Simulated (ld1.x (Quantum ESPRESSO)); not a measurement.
# Pseudopotential generation for europium: PAW, PBEsol

Do these settings give a usable potential? It is generated, then checked for transferability, scattering, ghosts and hardness.

The numbers are computed with ld1.x (Quantum ESPRESSO) 7.5 (PBEsol, scalar-relativistic, spin-unpolarised reference atom).

**1. The atom and the settings**

The settings as typed:

| Quantity | Value |
| --- | --- |
| element | europium (Eu, Z = 63) |
| type | PAW |
| frozen core | [Kr] 4d10 |
| valence charge | 17 |
| reference configuration | 4f7 5s2 5p6 5d0 6s2 6p0 |
| partial waves | 5s (bound): rcut 1.75, rcutus 1.85 bohr; 6s (bound): rcut 1.75, rcutus 1.85 bohr; 5p (bound): rcut 2.15, rcutus 2.75 bohr; 6p (bound, empty): rcut 2.15, rcutus 2.75 bohr; 5d (bound, empty): rcut 1.95, rcutus 2.65 bohr; 5d channel at 3.2 Ry: rcut 1.95, rcutus 2.65 bohr; 4f (bound): rcut 0.70, rcutus 0.75 bohr; 4f channel at 1.9 Ry: rcut 0.70, rcutus 0.75 bohr |
| local potential | all-electron potential smoothed inside 0.90 bohr (lloc = -1) |
| core correction | a·sin(br)/r model core, default radius (core density twice the valence density) |
| augmentation charge | PSQ, inside the norm-conserving radii |

An earlier all-electron run gives the scale for the radii.

All-electron outer shells of the reference configuration (PBEsol, scalar-relativistic, ld1.x):

```json
{"shell": "4p", "level (eV)": "-258.03", "outermost node (bohr)": "0.30", "outermost maximum (bohr)": "0.55"}
{"shell": "4d", "level (eV)": "-134.71", "outermost node (bohr)": "0.27", "outermost maximum (bohr)": "0.57"}
{"shell": "5s", "level (eV)": "-44.70", "outermost node (bohr)": "0.67", "outermost maximum (bohr)": "1.23"}
{"shell": "5p", "level (eV)": "-23.79", "outermost node (bohr)": "0.72", "outermost maximum (bohr)": "1.41"}
{"shell": "6s", "level (eV)": "-3.64", "outermost node (bohr)": "1.67", "outermost maximum (bohr)": "3.60"}
{"shell": "4f", "level (eV)": "-2.76", "outermost node (bohr)": "–", "outermost maximum (bohr)": "0.60"}
{"shell": "5d", "level (eV)": "-1.57", "outermost node (bohr)": "0.82", "outermost maximum (bohr)": "2.16"}
{"shell": "6p", "level (eV)": "-1.18", "outermost node (bohr)": "2.02", "outermost maximum (bohr)": "4.86"}
```

**2. Generating the potential**

File Eu.in:

```
 &input
   title='Eu', zed=63., rel=1, dft='PBESOL', iswitch=3,
   config='[Xe] 4f7 5d0 6s2 6p0',
   nld=4, rlderiv=3.00, eminld=-5.0, emaxld=5.0, deld=0.02
 /
 &inputp
   pseudotype=3, lpaw=.true., tm=.true., lloc=-1, rcloc=0.90,
   nlcc=.true.,
   which_augfun='PSQ', rmatch_augfun_nc=.true.,
   file_pseudopw='Eu.UPF', file_wfcaegen='ae.wfc', file_wfcncgen='nc.wfc', file_beta='beta', file_chi='chi', file_wfcusgen='us.wfc'
 /
8
5S  1  0   2.00   0.00  1.75  1.85  0.0
6S  2  0   2.00   0.00  1.75  1.85  0.0
5P  2  1   6.00   0.00  2.15  2.75  0.0
6P  3  1   0.00   0.00  2.15  2.75  0.0
5D  3  2   0.00   0.00  1.95  2.65  0.0
5D  3  2   0.00   3.20  1.95  2.65  0.0
4F  4  3   7.00   0.00  0.70  0.75  0.0
4F  4  3   0.00   1.90  0.70  0.75  0.0
 &test
   configts(1)='4f7 5s2 5p6 5d0 6s2 6p0'
 /
```

Launch:

```sh
$ ld1.x < Eu.in > Eu.out
```

The output, Eu.out (without the banner and most projector matrices):

```text
     Program LD1 v.7.5
     --------------------------- All-electron run ----------------------------

     Eu
     scalar relativistic calculation

     atomic number is 63.00
     dft =PBESOL   lsd =0 sic =0 latt =0  beta=0.20 tr2=1.0E-14
     Exchange-correlation= PBESOL
                           (   1   4  10   8   0   0   0)
     mesh =1261 r(mesh) = 100.16965 a.u. xmin = -7.00 dx = 0.01250
     1 Ry =  13.60569312 eV, c = 137.03599908

     n l     nl                  e(Ry)          e(Ha)          e(eV)
     1 0     1S 1( 2.00)     -3553.7309     -1776.8654    -48350.9715
     2 0     2S 1( 2.00)      -583.5895      -291.7948     -7940.1398
     2 1     2P 1( 6.00)      -520.0039      -260.0019     -7075.0130
     3 0     3S 1( 2.00)      -128.4046       -64.2023     -1747.0340
     3 1     3P 1( 6.00)      -108.6199       -54.3100     -1477.8492
     4 0     4S 1( 2.00)       -25.4729       -12.7365      -346.5767
     4 1     4P 1( 6.00)       -18.9645        -9.4823      -258.0254
     3 2     3D 1(10.00)       -82.1628       -41.0814     -1117.8816
     5 0     5S 1( 2.00)        -3.2852        -1.6426       -44.6975
     5 1     5P 1( 6.00)        -1.7487        -0.8743       -23.7917
     4 2     4D 1(10.00)        -9.9012        -4.9506      -134.7128
     4 3     4F 1( 7.00)        -0.2026        -0.1013        -2.7562
     5 2     5D 1( 0.00)        -0.1157        -0.0579        -1.5748
     6 0     6S 1( 2.00)        -0.2676        -0.1338        -3.6408
     6 1     6P 1( 0.00)        -0.0867        -0.0433        -1.1793

     final scf error:  7.2E-15 reached in  32 iterations

     Etot =  -21680.610364 Ry,  -10840.305182 Ha, -294979.731335 eV

     Ekin =   23227.303023 Ry,   11613.651512 Ha,  316023.557008 eV
     Encl =  -52855.098254 Ry,  -26427.549127 Ha, -719130.246825 eV
     Eh   =    8423.628362 Ry,    4211.814181 Ha,  114609.302478 eV
     Exc  =    -476.443496 Ry,    -238.221748 Ha,   -6482.343996 eV

     normalization and overlap integrals

     s(1S/1S) =  1.000000  <r> =   0.0223  <r2> =    0.0007  r(max) =   0.0142
     s(2S/2S) =  1.000000  <r> =   0.0951  <r2> =    0.0107  r(max) =   0.0806
     s(2P/2P) =  1.000000  <r> =   0.0839  <r2> =    0.0086  r(max) =   0.0652
     s(3S/3S) =  1.000000  <r> =   0.2497  <r2> =    0.0712  r(max) =   0.2304
     s(3P/3P) =  1.000000  <r> =   0.2481  <r2> =    0.0713  r(max) =   0.2247
     s(4S/4S) =  1.000000  <r> =   0.5662  <r2> =    0.3618  r(max) =   0.5256
     s(4P/4P) =  1.000000  <r> =   0.5996  <r2> =    0.4089  r(max) =   0.5526
     s(3D/3D) =  1.000000  <r> =   0.2260  <r2> =    0.0600  r(max) =   0.1839
     s(5S/5S) =  1.000000  <r> =   1.3804  <r2> =    2.1459  r(max) =   1.2298
     s(5P/5P) =  1.000000  <r> =   1.6302  <r2> =    3.0283  r(max) =   1.4111
     s(4D/4D) =  1.000000  <r> =   0.6543  <r2> =    0.4971  r(max) =   0.5737
     s(4F/4F) =  1.000001  <r> =   0.9775  <r2> =    1.3478  r(max) =   0.5956
     s(5D/5D) =  1.000000  <r> =   3.3501  <r2> =   14.2201  r(max) =   2.1584
     s(6S/6S) =  1.000000  <r> =   4.2464  <r2> =   20.4952  r(max) =   3.6034
     s(6P/6P) =  1.000000  <r> =   5.9634  <r2> =   41.0214  r(max) =   4.8640

     ------------------------ End of All-electron run ------------------------

     --------------------- Generating PAW atomic setup --------------------

      Generating local potential from pseudized AE potential:
      Matching radius rcloc =   0.9000

      Local pseudo, rcloc= 0.911 Estimated cut-off energy=    29.84 Ry

      Computing core charge for nlcc:

       r > 0.87 : true rho core
       r < 0.87 : rho core = a sin(br)/r    a=  34.85  b=   3.07

      Integrated core pseudo-charge :  13.01
      Wfc-us  5S rcutus= 1.835  Estimated cut-off energy=    15.51 Ry
      Wfc-us  6S rcutus= 1.835  Estimated cut-off energy=    27.95 Ry
      Wfc-us  5P rcutus= 2.737  Estimated cut-off energy=    11.50 Ry
      Wfc-us  6P rcutus= 2.737  Estimated cut-off energy=    21.43 Ry
      Wfc-us  5D rcutus= 2.669  Estimated cut-off energy=    15.79 Ry
      Wfc-us  5D rcutus= 2.669  Estimated cut-off energy=    14.18 Ry
      Wfc-us  4F rcutus= 0.746  Estimated cut-off energy=   276.93 Ry
      Wfc-us  4F rcutus= 0.746  Estimated cut-off energy=   283.80 Ry

     Required augmentation: PSQ   radius:    2.750000

     Q pseudized with Bessel functions
     Expected ecutrho=    1209.5182 due to l1=  3   l2=  3

     Estimated PAW energy = -634.456206 Ryd

     The PAW screened D coefficients
    24.50329     7.49860     0.00000     0.00000     0.00000     0.00000
     0.00000     0.00000
     7.49860     2.31929     0.00000     0.00000     0.00000     0.00000
     0.00000     0.00000
     0.00000     0.00000     1.15572     1.71426     0.00000     0.00000
     0.00000     0.00000
     0.00000     0.00000     1.71426     1.27459     0.00000     0.00000
     0.00000     0.00000
     0.00000     0.00000     0.00000     0.00000     0.20092     0.19639
     0.00000     0.00000
     0.00000     0.00000     0.00000     0.00000     0.19639     0.57965
     0.00000     0.00000
     0.00000     0.00000     0.00000     0.00000     0.00000     0.00000
    -4.82803    -3.68684
     0.00000     0.00000     0.00000     0.00000     0.00000     0.00000
    -3.68684    -2.80512

     The PAW descreened D coefficients (US)
     2.21218     0.16339     0.00000     0.00000     0.00000     0.00000
     0.00000     0.00000
     0.16339     0.19260     0.00000     0.00000     0.00000     0.00000
     0.00000     0.00000
     0.00000     0.00000     2.88514     0.52638     0.00000     0.00000
     0.00000     0.00000
     0.00000     0.00000     0.52638    -4.54041     0.00000     0.00000
     0.00000     0.00000
     0.00000     0.00000     0.00000     0.00000    -1.72324     0.15311
     0.00000     0.00000
     0.00000     0.00000     0.00000     0.00000     0.15311    -2.48887
     0.00000     0.00000
     0.00000     0.00000     0.00000     0.00000     0.00000     0.00000
     2.44049     2.18567
     0.00000     0.00000     0.00000     0.00000     0.00000     0.00000
     2.18567     1.95150

     ------------------- End of pseudopotential generation -------------------

     [... the all-electron block is printed once more ...]


     Computing logarithmic derivative in   3.00607
     Computing logarithmic derivative in   3.00607
     Computing the partial wave expansion
     R is outside the sphere for l=    0 j= 0.00
     R is outside the sphere for l=    0 j= 0.00
     R is outside the sphere for l=    1 j= 0.00
     R is outside the sphere for l=    1 j= 0.00
     R is outside the sphere for l=    2 j= 0.00
     R is outside the sphere for l=    2 j= 0.00
     R is outside the sphere for l=    3 j= 0.00
     R is outside the sphere for l=    3 j= 0.00

     ---------------------- Testing the pseudopotential ----------------------

     Eu
     scalar relativistic calculation

     atomic number is 63.00   valence charge is 17.00
     dft = SLA  PW   PSX  PSC   lsd =0 sic =0 latt =0  beta=0.20 tr2=1.0E-14
     mesh =1261 r(mesh) = 100.16965 xmin = -7.00 dx = 0.01250

     n l     nl             e AE (Ry)        e PS (Ry)    De AE-PS (Ry)
     4 3     4F   1( 7.00)       -0.20258       -0.20257       -0.00001
     1 0     5S   1( 2.00)       -3.28520       -3.28530        0.00010
     2 1     5P   1( 6.00)       -1.74866       -1.74875        0.00009
     3 2     5D   1( 0.00)       -0.11575       -0.11580        0.00005
     2 0     6S   1( 2.00)       -0.26760       -0.26763        0.00003
     3 1     6P   1( 0.00)       -0.08668       -0.08670        0.00003

     eps = 2.4E-15  iter = 10

     Etot =  -21680.610364 Ry,  -10840.305182 Ha, -294979.731335 eV
     Etotps =  -634.455313 Ry,    -317.227656 Ha,   -8632.204285 eV

     Ekin =     370.223328 Ry,     185.111664 Ha,    5037.144988 eV
     Encl =    -705.560928 Ry,    -352.780464 Ha,   -9599.645469 eV
     Ehrt =     177.325668 Ry,      88.662834 Ha,    2412.638616 eV
     Ecxc =    -476.443380 Ry,    -238.221690 Ha,   -6482.342420 eV
     (Ecc =     -30.734537 Ry,     -15.367269 Ha,    -418.164683 eV)

     ---------------------- End of pseudopotential test ----------------------
```

It took 3.9 s on 1 thread of Neoverse-N1, shared host. This counts the later configuration tests of the new file too.

Partial waves on a coarse radial grid (AE all-electron, PS pseudo):

| r (bohr) | 4f AE | 4f PS | 6p AE | 6p PS |
| --- | --- | --- | --- | --- |
| 0.138 | 0.1540 | 0.0218 | 0.0514 | 0.0166 |
| 0.275 | 0.5874 | 0.2437 | 0.0080 | 0.0634 |
| 0.413 | 0.9055 | 0.6949 | -0.0948 | 0.1337 |
| 0.550 | 1.0202 | 0.9961 | -0.0861 | 0.2157 |
| 0.688 | 1.0046 | 1.0059 | -0.0114 | 0.2981 |
| 0.825 | 0.9296 | 0.9296 | 0.0710 | 0.3676 |
| 0.963 | 0.8345 | 0.8345 | 0.1342 | 0.4153 |
| 1.100 | 0.7393 | 0.7393 | 0.1702 | 0.4342 |
| 1.238 | 0.6503 | 0.6503 | 0.1812 | 0.4228 |
| 1.375 | 0.5711 | 0.5711 | 0.1722 | 0.3838 |
| 1.513 | 0.5010 | 0.5010 | 0.1482 | 0.3224 |
| 1.650 | 0.4402 | 0.4402 | 0.1145 | 0.2476 |
| 1.788 | 0.3871 | 0.3871 | 0.0743 | 0.1669 |
| 1.925 | 0.3414 | 0.3414 | 0.0311 | 0.0887 |
| 2.062 | 0.3019 | 0.3019 | -0.0131 | 0.0177 |
| 2.200 | 0.2674 | 0.2674 | -0.0574 | -0.0441 |
| 2.338 | 0.2375 | 0.2375 | -0.1003 | -0.0962 |
| 2.475 | 0.2117 | 0.2117 | -0.1409 | -0.1403 |
| 2.613 | 0.1892 | 0.1892 | -0.1794 | -0.1793 |
| 2.750 | 0.1697 | 0.1697 | -0.2150 | -0.2150 |
| 2.888 | 0.1525 | 0.1525 | -0.2481 | -0.2481 |
| 3.025 | 0.1376 | 0.1376 | -0.2784 | -0.2784 |
| 3.162 | 0.1246 | 0.1246 | -0.3059 | -0.3059 |
| 3.300 | 0.1130 | 0.1130 | -0.3311 | -0.3311 |
| 3.438 | 0.1027 | 0.1027 | -0.3536 | -0.3536 |
| 3.575 | 0.0936 | 0.0936 | -0.3735 | -0.3735 |

(Part 1 of 2 ends here.)
